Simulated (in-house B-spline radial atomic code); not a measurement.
**Ho⁹⁺: density, ELF and screening along the radius**

How do the shells of Ho⁹⁺ show in real space, and how much do the settings move them?

Program: in-house B-spline radial atomic code version 1. Level of theory: several methods, spin-polarised, as named in each step; spherical all-electron atom at the radial basis limit. These are calculated values, not measurements, unless marked.

## 1. Starting point

```
element       : holmium (Z = 67)
charge        : +9
electrons     : 58
configuration : [Kr] 4d10 4f9 5s2 5p1
nucleus       : point (non-relativistic runs) or finite (X2C runs)
```

The outer shells:

[Kr] 4d10 4f9 5s2 5p1
```
[Kr] core
4d [↑↓][↑↓][↑↓][↑↓][↑↓]
4f [↑↓][↑↓][↑ ][↑ ][↑ ][↑ ][↑ ]
5s [↑↓]
5p [↑ ][  ][  ]
```

Where spins are not typed, each open shell is filled with up spins first.

## 2. LDA (VWN5), non-rel.

Input settings:

```ini
Z = 67
electrons = 58.0
configuration = [Kr] 4d10 4f9 5s2 5p1
hamiltonian = nr
method = lda,vwn
spin_polarised = True
```

Run with:

```bash
$ python run_scf.py task.json out
```

One command runs all members of the session, one after another, from task.json.

Results of the run (chosen fields of its result record, rounded):

```text
status: converged
scf [iteration, energy, orbital gradient]:
  - [1, -11963.7231749, 1.82]
  - [2, -11995.5455547, 1.78]
  - [3, -12036.7712827, 0.313]
  - [4, -12038.4946944, 0.101]
  - [5, -12038.5712475, 0.0165]
  - [6, -12038.5749378, 0.00922]
  - [7, -12038.576123, 0.00222]
  - [8, -12038.5762209, 3.55e-05]
  - [9, -12038.5762209, 9.55e-07]
  - [10, -12038.5762209, 5.03e-08]
energy [hartree]: {"total": -12038.5762209, "kinetic": 12033.9797091, "nuclear": -28307.9944114, "coulomb": 4482.38017088, "xc": -246.941689493}
orbitals [hartree, bohr; first row names the columns]:
  - ["name", "occ", "eps", "<r>", "<r^2>", "<1/r>", "r_max", "density_at_nucleus", "spin_orbit_zeta"]
  - ["1s up", 1.0, -1907.6885, 0.022645, 0.00068535, 66.415, 0.015018, 94066.0, "-"]
  - ["1s down", 1.0, -1907.6848, 0.022645, 0.00068535, 66.415, 0.015018, 94066.0, "-"]
  - ["2s up", 1.0, -311.33795, 0.096153, 0.01084, 15.485, 0.082125, 10205.0, "-"]
  - ["2s down", 1.0, -311.32958, 0.09615, 0.010839, 15.485, 0.082124, 10205.0, "-"]
  - ["2p up", 3.0, -297.30429, 0.08145, 0.0080425, 15.518, 0.063836, "-", 17.879]
  - ["2p down", 3.0, -297.29739, 0.081448, 0.0080419, 15.518, 0.063835, "-", 17.879]
  - ["3s up", 1.0, -73.418566, 0.24703, 0.06952, 5.8733, 0.22778, 2182.7, "-"]
  - ["3s down", 1.0, -73.304082, 0.24685, 0.069422, 5.8785, 0.22768, 2186.7, "-"]
  - ["3p up", 3.0, -67.066649, 0.23674, 0.064782, 5.8199, 0.21526, "-", 3.6829]
  - ["3p down", 3.0, -66.961275, 0.23655, 0.064676, 5.8251, 0.21516, "-", 3.6902]
  - ["3d up", 5.0, -55.184583, 0.20918, 0.051262, 5.7291, 0.17096, "-", 0.56431]
  - ["3d down", 5.0, -55.106207, 0.20896, 0.051147, 5.734, 0.17085, "-", 0.56549]
  - ["4s up", 1.0, -18.556424, 0.55367, 0.34554, 2.5237, 0.51658, 522.01, "-"]
  - ["4s down", 1.0, -18.367755, 0.55399, 0.34593, 2.5211, 0.51663, 520.63, "-"]
  - ["4p up", 3.0, -16.017667, 0.56434, 0.36171, 2.433, 0.51994, "-", 0.82791]
  - ["4p down", 3.0, -15.830104, 0.56475, 0.36224, 2.4301, 0.52002, "-", 0.82535]
  - ["4d up", 5.0, -11.444991, 0.58993, 0.40238, 2.2361, 0.52215, "-", 0.10735]
  - ["4d down", 5.0, -11.259108, 0.59071, 0.4035, 2.2325, 0.52234, "-", 0.10689]
  - ["4f up", 7.0, -5.6844189, 0.67863, 0.5601, 1.8271, 0.49973, "-", 0.013307]
  - ["4f down", 2.0, -5.5000874, 0.68369, 0.56995, 1.8182, 0.50112, "-", 0.013192]
  - ["5s up", 1.0, -6.349508, 1.2146, 1.6406, 1.0918, 1.1444, 112.1, "-"]
  - ["5s down", 1.0, -6.2197466, 1.2226, 1.6627, 1.0836, 1.1488, 110.09, "-"]
  - ["5p up", 1.0, -5.5231928, 1.2924, 1.8622, 1.0188, 1.2108, "-", 0.16574]
sum_r [bohr^k]: {"-1": 422.5074, "1": 24.97623, "2": 18.22944}
density_at_nucleus [bohr^-3]: 214175.6
spin_density_at_nucleus [bohr^-3]: -1.35067
mass_velocity [hartree]: -1684.24
darwin [hartree]: 1200.315
radius_at_0.001 [bohr]: 2.471
radius_enclosing_fraction [bohr]: {"0.5": 0.3397, "0.9": 0.8973, "0.99": 1.631}
slater [hartree]:
  F0(4f up,4f up): 1.3477
  F2(4f up,4f up): 0.65938
  F4(4f up,4f up): 0.41751
  F6(4f up,4f up): 0.30145
  F0(4f up,4f down): 1.3431
  F2(4f up,4f down): 0.65628
  F4(4f up,4f down): 0.41536
  F6(4f up,4f down): 0.29984
  F0(4f up,5p up): 0.83701
  F2(4f up,5p up): 0.28419
  G2(4f up,5p up): 0.11897
  G4(4f up,5p up): 0.10002
  F0(4f down,4f down): 1.3386
  F2(4f down,4f down): 0.65322
  F4(4f down,4f down): 0.41324
  F6(4f down,4f down): 0.29826
  F0(4f down,5p up): 0.83587
  F2(4f down,5p up): 0.28527
  F0(5p up,5p up): 0.69438
  F2(5p up,5p up): 0.38017
```

It took 0.19 s on 1 thread, shared host.

radius_at_0.001 is where the density falls to 0.001 electrons per bohr³.

Fields along the radius, from the same record (one point in 2):

```
r (bohr)  4πr²n (1/bohr)      ELF  screened charge r·V (e)  reduced gradient s  4πr²(n↑−n↓)
 0.00349           20.55   0.9988                    65.54              0.4218     -0.00008
 0.00525           36.76   0.9977                    64.83              0.4545      0.00001
 0.00791           58.65   0.9940                    63.79              0.5065    0.0006789
  0.0119           78.92   0.9756                    62.34              0.5859     0.003563
  0.0179           85.26   0.8477                    60.34              0.6810      0.01302
  0.0270           77.94   0.4215                    57.62              0.6390      0.03553
  0.0407           86.10   0.3934                    53.97              0.3239      0.06308
  0.0613           113.8   0.7085                    49.24              0.3194      0.04819
  0.0924           104.8   0.5533                    43.50              0.4673      0.02143
   0.139           94.15   0.4126                    36.89              0.2554       0.3764
   0.210           99.14   0.7247                    29.64              0.3787        1.712
   0.316           51.80   0.2682                    22.82              0.4855        4.950
   0.475           56.58   0.6601                    16.32              0.2151        7.896
   0.716           34.30   0.5970                    11.67              0.5988        5.751
    1.08           9.783   0.2664                    9.673              0.8529        3.049
    1.62           2.210   0.3261                    9.074               1.762       0.8767
    2.45         0.08431  0.02585                    9.001               8.297      0.03947
    3.69       0.0001776  0.00001                    9.000               93.11    0.0001049
```

## 3. PBE, non-rel.

Changes to the settings of step 2:

```diff
@@ -4,3 +4,3 @@
 hamiltonian = nr
-method = lda,vwn
+method = pbe,pbe
 spin_polarised = True
```

From the record:

```text
status: converged
scf [iteration, energy, orbital gradient]:
  - [1, -11970.6757956, 1.82]
  - [2, -12003.2733044, 1.73]
  - [3, -12043.7729697, 0.31]
  - [4, -12045.5233293, 0.0991]
  - [5, -12045.5943345, 0.017]
  - [6, -12045.5981527, 0.0107]
  - [7, -12045.5998777, 0.00192]
  - [8, -12045.5999535, 2.87e-05]
  - [9, -12045.5999535, 4.47e-07]
energy [hartree]: {"total": -12045.5999535, "kinetic": 12042.4416236, "nuclear": -28317.1374388, "coulomb": 4483.13300975, "xc": -254.037148071}
orbitals [hartree, bohr; first row names the columns]:
  - ["name", "occ", "eps", "<r>"]
  - ["1s up", 1.0, -1909.2628, 0.022631]
  - ["1s down", 1.0, -1909.2595, 0.022631]
  - ["2s up", 1.0, -311.52951, 0.0961]
  - ["2s down", 1.0, -311.52426, 0.096097]
  - ["2p up", 3.0, -297.37859, 0.08143]
  - ["2p down", 3.0, -297.37362, 0.081428]
  - ["3s up", 1.0, -73.460729, 0.24678]
  - ["3s down", 1.0, -73.347807, 0.24658]
  - ["3p up", 3.0, -67.075515, 0.23658]
  - ["3p down", 3.0, -66.972314, 0.23636]
  - ["3d up", 5.0, -55.173485, 0.20911]
  - ["3d down", 5.0, -55.09897, 0.20887]
  - ["4s up", 1.0, -18.586358, 0.55323]
  - ["4s down", 1.0, -18.394719, 0.5535]
  - ["4p up", 3.0, -16.032926, 0.56408]
  - ["4p down", 3.0, -15.84161, 0.56441]
  - ["4d up", 5.0, -11.444351, 0.58984]
  - ["4d down", 5.0, -11.252824, 0.59046]
  - ["4f up", 7.0, -5.6705338, 0.67853]
  - ["4f down", 2.0, -5.4774445, 0.6831]
  - ["5s up", 1.0, -6.3320423, 1.2152]
  - ["5s down", 1.0, -6.1883149, 1.2243]
  - ["5p up", 1.0, -5.5042306, 1.2944]
sum_r [bohr^k]: {"-1": 422.6438, "1": 24.97165, "2": 18.22652}
```

It took 0.08 s on 1 thread, shared host.

The record's radial tables, every 4th point:

```
r (bohr)  4πr²n (1/bohr)      ELF  screened charge r·V (e)  reduced gradient s  4πr²(n↑−n↓)
 0.00349           20.58   0.9988                    65.54              0.4218     -0.00006
 0.00791           58.72   0.9940                    63.79              0.5066    0.0007164
  0.0180           85.25   0.8436                    60.30              0.6824      0.01304
  0.0407           86.10   0.3934                    53.97              0.3234      0.06201
  0.0924           104.8   0.5531                    43.50              0.4680      0.02006
   0.210           99.24   0.7254                    29.64              0.3789        1.701
   0.476           56.71   0.6630                    16.28              0.2148        7.894
    1.08           9.747   0.2653                    9.673              0.8536        3.052
    2.45         0.08700  0.02719                    9.001               8.131      0.04071
```

## 4. Hartree-Fock, non-rel.

Changes to the settings of step 3:

```diff
@@ -4,3 +4,3 @@
 hamiltonian = nr
-method = pbe,pbe
+method = hf
 spin_polarised = True
```

From the record:

```text
status: converged
scf [iteration, energy, orbital gradient]:
  - [1, -11967.4941598, 1.82]
  - [2, -12011.5803087, 1.53]
  - [3, -12040.6884133, 0.347]
  - [4, -12042.6898537, 0.133]
  - [5, -12042.7665666, 0.0467]
  - [6, -12042.7952076, 0.00928]
  - [7, -12042.796682, 0.000947]
  - [8, -12042.7966925, 0.000159]
  - [9, -12042.7966928, 1.76e-05]
  - [10, -12042.7966928, 2.3e-06]
  - [11, -12042.7966928, 9.04e-08]
energy [hartree]: {"total": -12042.7966928, "kinetic": 12042.796673, "nuclear": -28319.1534835, "coulomb": 4483.47405631, "exact_exchange": -249.91393855}
orbitals [hartree, bohr; first row names the columns]:
  - ["name", "occ", "eps", "<r>"]
  - ["1s up", 1.0, -1927.3391, 0.022629]
  - ["1s down", 1.0, -1927.3325, 0.022629]
  - ["2s up", 1.0, -319.03587, 0.096021]
  - ["2s down", 1.0, -319.02441, 0.096014]
  - ["2p up", 3.0, -304.02032, 0.081482]
  - ["2p down", 3.0, -304.00886, 0.081478]
  - ["3s up", 1.0, -77.041237, 0.24601]
  - ["3s down", 1.0, -76.839399, 0.24564]
  - ["3p up", 3.0, -70.222211, 0.23624]
  - ["3p down", 3.0, -70.00938, 0.2358]
  - ["3d up", 5.0, -57.689639, 0.2092]
  - ["3d down", 5.0, -57.480639, 0.2085]
  - ["4s up", 1.0, -20.360919, 0.55155]
  - ["4s down", 1.0, -19.96282, 0.552]
  - ["4p up", 3.0, -17.568706, 0.56393]
  - ["4p down", 3.0, -17.127326, 0.56468]
  - ["4d up", 5.0, -12.593461, 0.58969]
  - ["4d down", 5.0, -12.036629, 0.59148]
  - ["4f up", 7.0, -6.2610781, 0.66946]
  - ["4f down", 2.0, -5.9608596, 0.67987]
  - ["5s up", 1.0, -6.591097, 1.2298]
  - ["5s down", 1.0, -6.3398163, 1.2426]
  - ["5p up", 1.0, -5.7479406, 1.3087]
sum_r [bohr^k]: {"-1": 422.6739, "1": 24.94471, "2": 18.18945}
```

Run time: 0.15 s. Hardware: 1 thread, shared host.

Fields along the radius, from the same record (one point in 4):

```
r (bohr)  4πr²n (1/bohr)      ELF  screened charge r·V (e)  reduced gradient s  4πr²(n↑−n↓)
 0.00350           20.67   0.9988                    65.54              0.4218      0.00001
 0.00794           58.95   0.9940                    63.78              0.5070    0.0008312
  0.0180           85.27   0.8441                    60.30              0.6828      0.01212
  0.0410           86.51   0.3982                    53.89              0.3189      0.05696
  0.0930           104.3   0.5463                    43.40              0.4693      0.01159
   0.211           99.02   0.7275                    29.55              0.3828        1.721
   0.480           57.03   0.6719                    16.14              0.2171        8.124
    1.09           9.265   0.2526                    9.647              0.8750        2.869
    2.48         0.08019  0.03556                    9.001               8.390      0.03579
```

## 5. LDA (PW92), non-rel.

Changes to the settings of step 4:

```diff
@@ -4,3 +4,3 @@
 hamiltonian = nr
-method = hf
+method = lda,pw
 spin_polarised = True
```

From the record:

```text
status: converged
scf [iteration, energy, orbital gradient]:
  - [1, -11963.6985244, 1.82]
  - [2, -11995.5187519, 1.78]
  - [3, -12036.7449818, 0.313]
  - [4, -12038.4683828, 0.101]
  - [5, -12038.5449337, 0.0165]
  - [6, -12038.548624, 0.00922]
  - [7, -12038.5498084, 0.00222]
  - [8, -12038.5499063, 3.54e-05]
  - [9, -12038.5499063, 9.55e-07]
  - [10, -12038.5499063, 5.03e-08]
energy [hartree]: {"total": -12038.5499063, "kinetic": 12033.9807994, "nuclear": -28307.9918661, "coulomb": 4482.37644043, "xc": -246.915279972}
orbitals [hartree, bohr; first row names the columns]:
  - ["name", "occ", "eps", "<r>"]
  - ["1s up", 1.0, -1907.6883, 0.022645]
  - ["1s down", 1.0, -1907.6846, 0.022645]
  - ["2s up", 1.0, -311.33767, 0.096153]
  - ["2s down", 1.0, -311.32929, 0.09615]
  - ["2p up", 3.0, -297.30402, 0.08145]
  - ["2p down", 3.0, -297.29711, 0.081448]
  - ["3s up", 1.0, -73.4182, 0.24703]
  - ["3s down", 1.0, -73.303681, 0.24685]
  - ["3p up", 3.0, -67.066287, 0.23674]
  - ["3p down", 3.0, -66.960882, 0.23654]
  - ["3d up", 5.0, -55.184228, 0.20918]
  - ["3d down", 5.0, -55.105829, 0.20896]
  - ["4s up", 1.0, -18.55599, 0.55366]
  - ["4s down", 1.0, -18.367294, 0.55399]
  - ["4p up", 3.0, -16.017231, 0.56434]
  - ["4p down", 3.0, -15.829647, 0.56475]
  - ["4d up", 5.0, -11.444551, 0.58993]
  - ["4d down", 5.0, -11.258658, 0.59071]
  - ["4f up", 7.0, -5.6839692, 0.67863]
  - ["4f down", 2.0, -5.4996776, 0.68372]
  - ["5s up", 1.0, -6.3490352, 1.2146]
  - ["5s down", 1.0, -6.2196434, 1.2226]
  - ["5p up", 1.0, -5.5227284, 1.2924]
sum_r [bohr^k]: {"-1": 422.5073, "1": 24.97634, "2": 18.22974}
```

Wall time 0.08 s (1 thread, shared host).

Fields along the radius, from the same record (one point in 4):

```
r (bohr)  4πr²n (1/bohr)      ELF  screened charge r·V (e)  reduced gradient s  4πr²(n↑−n↓)
 0.00349           20.55   0.9988                    65.54              0.4218     -0.00007
 0.00791           58.65   0.9940                    63.79              0.5065    0.0006826
  0.0179           85.26   0.8477                    60.34              0.6810      0.01303
  0.0407           86.10   0.3934                    53.97              0.3239      0.06308
  0.0924           104.8   0.5533                    43.50              0.4673      0.02146
   0.210           99.14   0.7247                    29.64              0.3787        1.713
   0.475           56.58   0.6602                    16.32              0.2151        7.897
    1.08           9.783   0.2664                    9.673              0.8529        3.049
    2.45         0.08433  0.02585                    9.001               8.296      0.03946
```

## 6. LDA (VWN5), X2C

Input settings:

```ini
Z = 67
electrons = 58.0
configuration = [Kr] 4d10 4f9 5s2 5p1
hamiltonian = x2c
method = lda,vwn
spin_polarised = True
nucleus = fermi
rms_radius = 5.2022
mass_number = 165
atomic_mass = 164.930329116
speed_of_light = 137.035999084
```

From the record:

```text
status: converged
scf [iteration, energy, orbital gradient]:
  - [1, -12520.7218882, 1.72]
  - [2, -12546.4020175, 1.75]
  - [3, -12582.3858834, 0.32]
  - [4, -12583.7333478, 0.0893]
  - [5, -12583.8070578, 0.0195]
  - [6, -12583.8106375, 0.00491]
  - [7, -12583.8108129, 0.0025]
  - [8, -12583.8109257, 4.1e-05]
  - [9, -12583.8109257, 8.94e-07]
  - [10, -12583.8109257, 5.99e-08]
energy [hartree]: {"total": -12583.8109257, "kinetic": 13849.5515087, "nuclear": -30781.99373, "coulomb": 4609.09414222, "xc": -260.462846643}
orbitals [hartree, bohr; first row names the columns]:
  - ["name", "occ", "eps", "<r>"]
  - ["1s up", 1.0, -2037.2631, 0.020014]
  - ["1s down", 1.0, -2037.2591, 0.020014]
  - ["2s up", 1.0, -345.44008, 0.087451]
  - ["2s down", 1.0, -345.4337, 0.087449]
  - ["2p up", 3.0, -307.5328, 0.077613]
  - ["2p down", 3.0, -307.52651, 0.077611]
  - ["3s up", 1.0, -81.490562, 0.22976]
  - ["3s down", 1.0, -81.395764, 0.22961]
  - ["3p up", 3.0, -69.844582, 0.2285]
  - ["3p down", 3.0, -69.750365, 0.22833]
  - ["3d up", 5.0, -54.681285, 0.20798]
  - ["3d down", 5.0, -54.607059, 0.20777]
  - ["4s up", 1.0, -20.538335, 0.51781]
  - ["4s down", 1.0, -20.348772, 0.51794]
  - ["4p up", 3.0, -16.67234, 0.54728]
  - ["4p down", 3.0, -16.485488, 0.5475]
  - ["4d up", 5.0, -11.357514, 0.58966]
  - ["4d down", 5.0, -11.173275, 0.59019]
  - ["4f up", 7.0, -5.5133151, 0.69455]
  - ["4f down", 2.0, -5.330652, 0.6995]
  - ["5s up", 1.0, -6.7661356, 1.1479]
  - ["5s down", 1.0, -6.6243238, 1.1544]
  - ["5p up", 1.0, -5.647616, 1.2626]
sum_r [bohr^k]: {"-1": 472.7874, "1": 24.63439, "2": 17.77674}
```

Wall time 0.13 s (1 thread, shared host).

The record's radial tables, every 4th point:

```
r (bohr)  4πr²n (1/bohr)      ELF  screened charge r·V (e)  reduced gradient s  4πr²(n↑−n↓)
 0.00347           38.93   0.9989                    65.40              0.6554   -0.0001364
 0.00785           79.18   0.9917                    63.57              0.6318     0.001499
  0.0178           87.61   0.7382                    60.05              0.7446      0.01913
  0.0402           94.08   0.4677                    53.69              0.2950      0.06923
  0.0911           101.4   0.4975                    43.35              0.4915      0.01544
   0.206           100.5   0.7345                    29.71              0.3926        1.505
   0.467           56.62   0.6637                    16.45              0.2198        7.574
    1.06           10.67   0.3006                    9.677              0.8370        3.359
    2.39         0.08615  0.01334                    9.001               8.250      0.04618
```

## 7. The runs side by side

| run | total energy (hartree) | highest level (eV) | radius holding 50 / 90 / 99 % (bohr) | radius at n = 0.001 (bohr) | ELF minima on the full grid (bohr) |
| --- | --- | --- | --- | --- | --- |
| LDA (VWN5), non-rel. | -12038.5762 | -149.67 | 0.340 / 0.897 / 1.63 | 2.47 | 0.033, 0.11, 0.32, 1.1 |
| PBE, non-rel. | -12045.6000 | -149.05 | 0.340 / 0.896 / 1.63 | 2.48 | 0.033, 0.11, 0.32, 1.1 |
| Hartree-Fock, non-rel. | -12042.7967 | -156.41 | 0.340 / 0.892 / 1.64 | 2.49 | 0.033, 0.11, 0.32, 1.1 |
| LDA (PW92), non-rel. | -12038.5499 | -149.65 | 0.340 / 0.897 / 1.63 | 2.47 | 0.033, 0.11, 0.32, 1.1 |
| LDA (VWN5), X2C | -12583.8109 | -145.05 | 0.335 / 0.895 / 1.59 | 2.42 | 0.033, 0.11, 0.31, 1.1 |

**Reading.** In the first run ELF has 4 minima on the grid, which mark the borders between shells. On the record's full grid the screened charge (r times the electrostatic potential) falls from 66.9 near the nucleus to 9.00 at 4.5 bohr; far out it tends to the net charge, 9. The radius that holds 99 % of the electrons runs from 1.59 bohr (LDA (VWN5), X2C) to 1.64 bohr (Hartree-Fock, non-rel.). The grid is coarse (about 23 % a step), so the places of minima are rough. For X2C runs ELF uses the non-relativistic kinetic energy density, and the fields carry no picture-change correction.

Members of this set that are not shown: 4 used exact exchange with fractional occupations of an open shell, which is unsound here.
